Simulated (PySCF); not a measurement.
# 2-chloroaniline: a tour of settings

Which settings matter for 2-chloroaniline (`Nc1ccccc1Cl`)?

Computed with PySCF 2.14.0, with density-fitted response routines of our own, on a single molecule in the gas phase. Atoms are numbered from 0 throughout.

### 1 The starting structure

14 atoms, charge 0, multiplicity 1; geometry from: GFN2-xTB.

Bonds of the start (Å): N0–C1 1.37, C1–C2 1.40, C2–C3 1.38, C3–C4 1.38, C4–C5 1.38, C5–C6 1.38, C6–Cl7 1.74, C6–C1 1.40, N0–H8 1.01, N0–H9 1.01, C2–H10 1.08, C3–H11 1.08, C4–H12 1.08, C5–H13 1.08.

### 2 NMR shieldings: PBE0/pcSseg-1

Job settings and geometry (Å):

```
{"job": {"kind": "nmr", "xc": "PBE0", "basis": "pcSseg-1"}, "charge": 0, "multiplicity": 1}
N      2.251512    -0.329143    -0.024050
C      0.891011    -0.158102    -0.025425
C      0.022123    -1.247189    -0.125763
C     -1.345930    -1.077159    -0.058087
C     -1.889854     0.185183     0.109932
C     -1.050637     1.282208     0.209094
C      0.316860     1.107398     0.141019
Cl     1.358310     2.497845     0.255559
H      2.605809    -1.181264    -0.423745
H      2.803647     0.498061    -0.185908
H      0.442746    -2.233567    -0.256876
H     -1.992341    -1.937899    -0.139150
H     -2.958611     0.318894     0.164074
H     -1.455322     2.274260     0.337160
```

Level: GIAO PBE0/pcSseg-1 NMR shielding, non-relativistic, gas phase.

Command:

```console
OMP_NUM_THREADS=1 python probes_run.py task.json out
```

One launch serves the whole session: the jobs run in the order shown.

Log:

```text
coarse grid: 12928 points
cycle   1  E = -746.5731755068  dE =  1.488e+00  |g| = 4.204e-01  |ddm| = 3.905e+00
cycle   2  E = -746.5501257965  dE =  2.305e-02  |g| = 5.253e-01  |ddm| = 9.502e-01
cycle   3  E = -746.6160600925  dE = -6.593e-02  |g| = 1.142e-01  |ddm| = 5.673e-01
cycle   4  E = -746.6194111457  dE = -3.351e-03  |g| = 3.502e-02  |ddm| = 1.694e-01
cycle   5  E = -746.6197050797  dE = -2.939e-04  |g| = 1.002e-02  |ddm| = 5.339e-02
cycle   6  E = -746.6197282564  dE = -2.318e-05  |g| = 1.857e-03  |ddm| = 1.307e-02
cycle   7  E = -746.6197287747  dE = -5.183e-07  |g| = 9.687e-04  |ddm| = 2.500e-03
final grid: 122224 points
cycle   8  E = -746.6629848855  dE = -3.408e-05  |g| = 7.787e-03  |ddm| = 4.515e-02
cycle   9  E = -746.6629811662  dE =  3.719e-06  |g| = 8.569e-03  |ddm| = 1.959e-02
cycle  10  E = -746.6629997908  dE = -1.862e-05  |g| = 1.012e-03  |ddm| = 1.120e-02
cycle  11  E = -746.6629999665  dE = -1.757e-07  |g| = 3.353e-04  |ddm| = 1.433e-03
cycle  12  E = -746.6629999915  dE = -2.494e-08  |g| = 1.038e-04  |ddm| = 4.043e-04
cycle  13  E = -746.6629999943  dE = -2.799e-09  |g| = 2.894e-05  |ddm| = 1.517e-04
cycle  14  E = -746.6629999945  dE = -1.914e-10  |g| = 1.086e-05  |ddm| = 3.470e-05
converged SCF energy = -746.6629999945

GIAO shielding tensors (ppm)
atom      isotropic    diamagn.    paramagn.     s11        s22        s33       span
  0 N      191.820     316.427    -124.607    159.012    179.255    237.194     78.182
  1 C       38.608     249.337    -210.730    -43.122      7.726    151.218    194.340
  2 C       69.390     253.414    -184.024    -17.406     63.064    162.514    179.920
  3 C       53.551     252.534    -198.983    -55.639     40.105    176.186    231.825
  4 C       64.842     253.826    -188.984    -35.962     56.460    174.029    209.991
  5 C       51.196     249.154    -197.958    -48.248     45.160    156.674    204.923
  6 C       60.399     254.602    -194.203    -13.854     77.845    117.205    131.059
  7 Cl     780.572    1146.873    -366.301    604.946    744.937    991.832    386.886
  8 H       28.152      30.961      -2.809     20.945     26.512     37.000     16.055
  9 H       27.426      31.816      -4.390     18.443     29.903     33.932     15.489
 10 H       24.912      31.525      -6.614     20.811     25.183     28.741      7.931
 11 H       24.422      30.101      -5.680     21.250     25.236     26.780      5.530
 12 H       24.880      29.988      -5.107     21.469     26.185     26.988      5.518
 13 H       24.199      30.237      -6.038     19.937     23.603     29.057      9.120
```

It took 17 s on 1 thread of Arm Neoverse V2, shared host; peak memory 0.78 GiB.

The references, computed at this level on geometries of the same kind, shield at (ppm): ¹H TMS 31.72, ¹³C TMS 186.9, ¹⁵N NH3 267.7, ³⁵Cl HCl 950. Their shielding less the atom's gives the shift. The references are single molecules in the gas phase, so shifts against H2O, NH3, PH3, H3PO4 or CFCl3 are not on the usual liquid scales and can be off by tens of ppm. Atoms listed in one row are averaged.

| atoms | environment | σ (ppm) | δ (ppm) | δ scaled to CDCl3 |
| --- | --- | --- | --- | --- |
| C1 | aromatic carbon bearing nitrogen | 38.6 | 148.3 | 142.8 |
| C5 | aromatic CH | 51.2 | 135.7 | 130.6 |
| C3 | aromatic CH | 53.6 | 133.4 | 128.3 |
| C6 | aromatic carbon bearing chlorine | 60.4 | 126.5 | 121.6 |
| C4 | aromatic CH | 64.8 | 122.1 | 117.2 |
| C2 | aromatic CH | 69.4 | 117.5 | 112.8 |
| H13 | hydrogen on an aromatic CH | 24.20 | 7.52 | 7.19 |
| H11 | hydrogen on an aromatic CH | 24.42 | 7.30 | 6.98 |
| H12 | hydrogen on an aromatic CH | 24.88 | 6.84 | 6.55 |
| H10 | hydrogen on an aromatic CH | 24.91 | 6.81 | 6.52 |
| H8, H9 | hydrogen on an aniline-type nitrogen | 27.79 | 3.93 | – |
| N0 | aniline-type nitrogen | 191.8 | 75.9 | – |
| Cl7 | chlorine bonded to C | 781 | 169 | – |

The scaled column applies a straight-line fit of computed shieldings to shifts measured in CDCl3, with any fitted terms for Cl, Br or S neighbours (root-mean-square error 0.16 ppm for H, 1.9 ppm for C).

The run also stored atomic charges by several schemes (e):

| atoms | Mulliken | IAO | Hirshfeld | ESP fit |
| --- | --- | --- | --- | --- |
| N0 | -0.41 | -0.50 | -0.19 | -0.77 |
| C1 | 0.19 | 0.12 | 0.04 | 0.42 |
| C2 | -0.07 | -0.20 | -0.07 | -0.37 |
| C3 | -0.06 | -0.14 | -0.05 | -0.07 |
| C4 | -0.09 | -0.18 | -0.07 | -0.27 |
| C5 | 0.05 | -0.15 | -0.06 | -0.01 |
| C6 | -0.24 | -0.06 | -0.01 | -0.17 |
| Cl7 | -0.11 | -0.05 | -0.03 | -0.08 |

Mayer bond orders: N0–C1 1.22, C1–C2 1.33, C2–C3 1.48, C3–C4 1.42, C4–C5 1.44, C5–C6 1.42, C6–Cl7 1.09, C6–C1 1.23.

Ring of atoms C1, C2, C3, C4, C5, C6: NICS(0) -8.9, NICS(1) -10.2, NICS(1)zz -24.1 ppm (means of both faces).

### 3 Ultraviolet spectrum: PBE0/def2-SVPD

Same as in step 2 but for these lines:

```diff
@@ -1,2 +1,2 @@
-{"job": {"kind": "nmr", "xc": "PBE0", "basis": "pcSseg-1"}, "charge": 0, "multiplicity": 1}
+{"job": {"kind": "uv", "xc": "PBE0", "basis": "def2-SVPD", "nstates": 6, "ntriplets": 2}, "charge": 0, "multiplicity": 1}
 N      2.251512    -0.329143    -0.024050
```

Level: TDDFT PBE0/def2-SVPD, vertical, gas phase, core orbitals frozen in the response.

Log:

```text
coarse grid: 12928 points
cycle   1  E = -746.2676950104  dE =  1.407e+00  |g| = 4.004e-01  |ddm| = 1.336e+01
cycle   2  E = -746.2437858901  dE =  2.391e-02  |g| = 5.082e-01  |ddm| = 3.500e+00
cycle   3  E = -746.3084733028  dE = -6.469e-02  |g| = 1.064e-01  |ddm| = 1.649e+00
cycle   4  E = -746.3114125008  dE = -2.939e-03  |g| = 3.560e-02  |ddm| = 5.161e-01
cycle   5  E = -746.3117286773  dE = -3.162e-04  |g| = 9.636e-03  |ddm| = 1.882e-01
cycle   6  E = -746.3117530702  dE = -2.439e-05  |g| = 1.657e-03  |ddm| = 5.124e-02
cycle   7  E = -746.3117535974  dE = -5.273e-07  |g| = 7.724e-04  |ddm| = 1.039e-02
final grid: 122224 points
cycle   8  E = -746.3945941115  dE = -3.070e-05  |g| = 7.115e-03  |ddm| = 2.369e-01
cycle   9  E = -746.3945894013  dE =  4.710e-06  |g| = 8.336e-03  |ddm| = 6.179e-02
cycle  10  E = -746.3946076853  dE = -1.828e-05  |g| = 9.119e-04  |ddm| = 3.650e-02
cycle  11  E = -746.3946078724  dE = -1.871e-07  |g| = 3.061e-04  |ddm| = 4.681e-03
cycle  12  E = -746.3946078949  dE = -2.254e-08  |g| = 9.934e-05  |ddm| = 1.322e-03
cycle  13  E = -746.3946078977  dE = -2.805e-09  |g| = 2.562e-05  |ddm| = 4.353e-04
cycle  14  E = -746.3946078978  dE = -1.410e-10  |g| = 1.023e-05  |ddm| = 1.074e-04
converged SCF energy = -746.3946078978

Static polarisability (au): isotropic 91.646, principal 54.822 102.071 118.046

Singlet excitations
state   eV       nm        f      main configurations
  1   4.7548    260.8   0.05753   H->L 0.89, H-1->L+1 0.10
  2   5.5723    222.5   0.00602   H->L+2 0.90
  3   5.5966    221.5   0.08426   H->L+1 0.71, H-1->L 0.17
  4   5.7682    214.9   0.01077   H->L+3 0.93
  5   6.4528    192.1   0.29613   H-1->L 0.59, H->L+1 0.14, H-1->L+1 0.12
  6   6.4874    191.1   0.02923   H->L+4 0.81, H-1->L+1 0.08

Triplet excitations (Tamm-Dancoff, eV): 3.8616 3.8996
```

Run time: 26 s. Hardware: 1 thread of Arm Neoverse V2, shared host; peak memory 0.88 GiB.

The orbitals next to the gap, with their largest atomic shares:

| orbital | eV | atoms |
| --- | --- | --- |
| HOMO−3 | -9.28 | N0 24 %, C4 20 %, C3 15 % |
| HOMO−2 | -9.08 | Cl7 74 %, C6 8 %, C5 4 % |
| HOMO−1 | -7.22 | C2 19 %, C5 19 %, C3 16 % |
| HOMO | -6.16 | N0 26 %, C4 16 %, C1 14 % |
| LUMO | -0.41 | C5 20 %, C2 19 %, C6 16 % |
| LUMO+1 | 0.09 | C1 21 %, C4 20 %, C3 14 % |
| LUMO+2 | 0.60 | Cl7 52 %, C6 17 %, H9 5 % |

With each of the 6 states as a Gaussian band of 0.4 eV half-width at 1/e, the curve within the window shown has maxima at 260 nm (ε 2,400), 219 nm (ε 4,200), 192 nm (ε 13,000) L/(mol cm). Beyond the last state computed it falls off for lack of states. The curve at chosen wavelengths:

nm, ε (L/mol/cm) and a bar:
```
      183       6631 ###############
      188      11438 ##########################
      192      13204 ##############################
      197      11635 ##########################
      201       8733 ####################
      206       5622 ############
      211       4284 #########
      215       4152 #########
      220       4228 #########
      224       4032 #########
      229       3399 #######
      234       2636 #####
      238       2175 ####
      243       1928 ####
      247       1968 ####
      252       2167 ####
      257       2344 #####
      261       2375 #####
      266       2237 #####
      270       2004 ####
      275       1624 ###
      280       1222 ##
      284        927 ##
      289        622 #
      293        434 
      298        265
```

Ground-state properties from the same run:

| property | computed |
| --- | --- |
| dipole moment (D) | 1.83 |
| polarisability (Å³) | 13.58 |
| HOMO–LUMO gap (eV) | 5.76 |
| −ε(HOMO) (eV) | 6.16 |

(Part 1 of 2 ends here.)
